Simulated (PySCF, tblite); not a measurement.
# C₉H₁₅B: Lewis adducts, part 3 of 3

tblite 0.8.0 and PySCF 2.14.0. Atoms count from 0. The steps go on from the part before.

## (17) Single point (C10H15BO): wB97X-D3(BJ)/ma-def2-SVP

Geometry: PBE0-D3(BJ)/ma-def2-SVP.

What the job is given:

```
{"job": {"kind": "sp", "xc": "wB97X", "basis": "ma-def2-SVP", "d3": "d3bj", "grid": 2}, "charge": 0, "multiplicity": 1}
C     -0.309224     1.513121    -1.168643
B     -0.287842    -0.062254    -1.631363
C      1.181979    -0.723595    -1.312153
C      1.357616    -0.605952     0.207963
C      1.324057     0.864675     0.639468
C     -0.041565     1.495103     0.342903
C     -1.133386     0.704339     1.072979
C     -1.126834    -0.767697     0.645371
C     -1.465853    -0.895192    -0.846063
C      0.250130    -1.374653     0.937472
H      0.465858     2.109868    -1.679187
H     -1.281042     1.995034    -1.370933
H      1.999313    -0.189108    -1.825985
H      1.240181    -1.782719    -1.616275
H      2.334574    -1.036687     0.491626
H      1.536145     0.936598     1.720517
H      2.120523     1.427955     0.122582
H     -0.042566     2.533016     0.721233
H     -2.122572     1.151559     0.872042
H     -0.970806     0.772109     2.162856
H     -1.886578    -1.311774     1.234586
H     -2.469259    -0.478459    -1.038634
H     -1.491336    -1.959720    -1.135442
H      0.439995    -1.351634     2.024760
H      0.266325    -2.436542     0.635680
C     -0.544120    -0.149273    -3.137083
O     -0.731370    -0.222183    -4.253826
```

What it wrote:

```text
coarse grid: 22336 points
cycle   1  E = -489.9347978217  dE =  2.622e+00  |g| = 6.715e-01  |ddm| = 1.430e+01
cycle   2  E = -489.9144193764  dE =  2.038e-02  |g| = 8.522e-01  |ddm| = 4.347e+00
cycle   3  E = -490.0475848677  dE = -1.332e-01  |g| = 1.066e-01  |ddm| = 1.531e+00
cycle   4  E = -490.0494003555  dE = -1.815e-03  |g| = 5.939e-02  |ddm| = 3.816e-01
cycle   5  E = -490.0502121695  dE = -8.118e-04  |g| = 1.082e-02  |ddm| = 4.429e-01
cycle   6  E = -490.0502402861  dE = -2.812e-05  |g| = 2.209e-03  |ddm| = 6.141e-02
cycle   7  E = -490.0502416022  dE = -1.316e-06  |g| = 5.952e-04  |ddm| = 1.492e-02
final grid: 215080 points
cycle   8  E = -490.1196963353  dE = -5.057e-05  |g| = 7.512e-03  |ddm| = 3.494e-01
cycle   9  E = -490.1196865579  dE =  9.777e-06  |g| = 1.084e-02  |ddm| = 8.985e-02
cycle  10  E = -490.1197082162  dE = -2.166e-05  |g| = 5.051e-04  |ddm| = 1.688e-02
cycle  11  E = -490.1197082559  dE = -3.968e-08  |g| = 4.110e-04  |ddm| = 6.590e-03
cycle  12  E = -490.1197082963  dE = -4.042e-08  |g| = 4.279e-05  |ddm| = 4.626e-03
cycle  13  E = -490.1197082970  dE = -6.748e-10  |g| = 1.622e-05  |ddm| = 6.326e-04
converged SCF energy = -490.1197082970
```

Run time: 57 s. Hardware: 1 thread of Intel Xeon Platinum 8488C, shared host; peak memory 1.6 GiB.

## (18) Lewis adducts: wB97X-D3(BJ)/ma-def2-SVP

This step combines the energies above: geometries from PBE0-D3(BJ)/ma-def2-SVP, zero-point and thermal terms from GFN2-xTB.

What the job is given:

```
{"job": {"kind": "la", "atoms": [1], "partners": ["H-", "F-", "CO"], "geom": {"xc": "PBE0", "basis": "ma-def2-SVP", "d3": "d3bj", "grid": 1}, "level": {"xc": "wB97X", "basis": "ma-def2-SVP", "d3": "d3bj"}}, "charge": 0, "multiplicity": 1}
C     -0.309762     1.468271    -1.213502
B     -0.242316    -0.082895    -1.429707
C      1.175854    -0.744212    -1.333051
C      1.365522    -0.618504     0.215527
C      1.324880     0.857582     0.632019
C     -0.044103     1.480760     0.329049
C     -1.139250     0.691100     1.058033
C     -1.123513    -0.786583     0.645776
C     -1.447385    -0.921171    -0.879443
C      0.256192    -1.387377     0.945199
H      0.474850     2.050462    -1.722271
H     -1.287773     1.931887    -1.418375
H      1.986292    -0.200867    -1.844398
H      1.221750    -1.806702    -1.620221
H      2.344701    -1.046029     0.492841
H      1.537351     0.941814     1.711803
H      2.117775     1.418290     0.108695
H     -0.053001     2.525422     0.685504
H     -2.127407     1.131499     0.842142
H     -0.987972     0.771184     2.148377
H     -1.889192    -1.332105     1.224181
H     -2.445276    -0.499203    -1.078316
H     -1.448072    -1.986753    -1.158642
H      0.442162    -1.359533     2.032765
H      0.276491    -2.449468     0.647597
```

Output (the driver's rows laid out field by field):

```text
Lewis adducts, wB97X-D3(BJ)/ma-def2-SVP // PBE0-D3(BJ)/ma-def2-SVP

row 1
  formula                 C9H16B
  charge                  -1
  multiplicity            1
  smiles                  C1[BH-]2C[C@H]3C[C@@H]1C[C@@H](C2)C3
  kept                    yes
  pieces                  1
  point_group             C3v
  partner                 H-
  start_atom              1
  bound_to                1 B 1.255
  nearest                 1 B 1.255
  parent_bonds_kept       yes
  electronic              278.43
  enthalpy                266.6
  free_energy             234.64
  partner_charge          -0.105

row 2
  formula                 C9H15BF
  charge                  -1
  multiplicity            1
  smiles                  F[B-]12C[C@H]3C[C@@H](C1)C[C@@H](C2)C3
  kept                    yes
  pieces                  1
  point_group             C3v
  partner                 F-
  start_atom              1
  bound_to                1 B 1.461
  nearest                 1 B 1.461
  parent_bonds_kept       yes
  electronic              287.44
  enthalpy                289.21
  free_energy             252.35
  partner_charge          -0.484

row 3
  formula                 C10H15BO
  charge                  0
  multiplicity            1
  smiles                  [O+]#C[B-]12C[C@H]3C[C@@H](C1)C[C@@H](C2)C3
  kept                    yes
  pieces                  1
  point_group             C3v
  partner                 CO
  start_atom              1
  bound_to                1 B 1.53
  nearest                 1 B 1.53
  parent_bonds_kept       yes
  electronic              64.75
  enthalpy                57.6
  free_energy             14.35
  partner_charge          0.405
```

Run time: 20 min. Hardware: 1 thread of Intel Xeon Platinum 8488C, shared host.

Some single points behind these values are not shown above.

Energy given off on binding (kJ/mol, gas phase, 298 K for the thermal columns):

| partner | nearest atom | electronic | enthalpy | free energy |
| --- | --- | --- | --- | --- |
| H- | B1, 1.25 Å | 278.4 | 266.6 | 234.6 |
| F- | B1, 1.46 Å | 287.4 | 289.2 | 252.3 |
| CO | B1, 1.53 Å | 64.8 | 57.6 | 14.3 |

## (19) Results

The summary covers parts 1 to 3.

| quantity | value |
| --- | --- |
| strongest single infrared mode (GFN2-xTB) | 2960 cm⁻¹, 132 km/mol |
| zero-point energy (GFN2-xTB) | 141.2 kcal/mol |
| point group | C3v |
| rotational constants (main isotopes) | 1.74, 1.74, 1.62 GHz |
| binding enthalpy (−ΔH), H- (wB97X-D3(BJ)/ma-def2-SVP) | 266.6 kJ/mol |
| binding enthalpy (−ΔH), F- (wB97X-D3(BJ)/ma-def2-SVP) | 289.2 kJ/mol |
| binding enthalpy (−ΔH), CO (wB97X-D3(BJ)/ma-def2-SVP) | 57.6 kJ/mol |

All 69 modes are real, so the xTB geometry is a minimum. The strongest single mode, at 2960 cm⁻¹, is spread over several atoms, H15, H23, H19, H18 among them. Unscaled tight-binding wavenumbers are off by several per cent, some by more. Its intensities can rank the bands wrongly. Over 3 steps the energy fell by 0.049 eV; of the close pairs, C0–C5 changed most, 1.552 to 1.565 Å (PBE0/ma-def2-SVP). No frequency check was run at this level, so the end point may be a saddle. At wB97X-D3(BJ)/ma-def2-SVP the binding enthalpy (−ΔH) runs from 57.6 kJ/mol (CO) to 289.2 kJ/mol (F-).
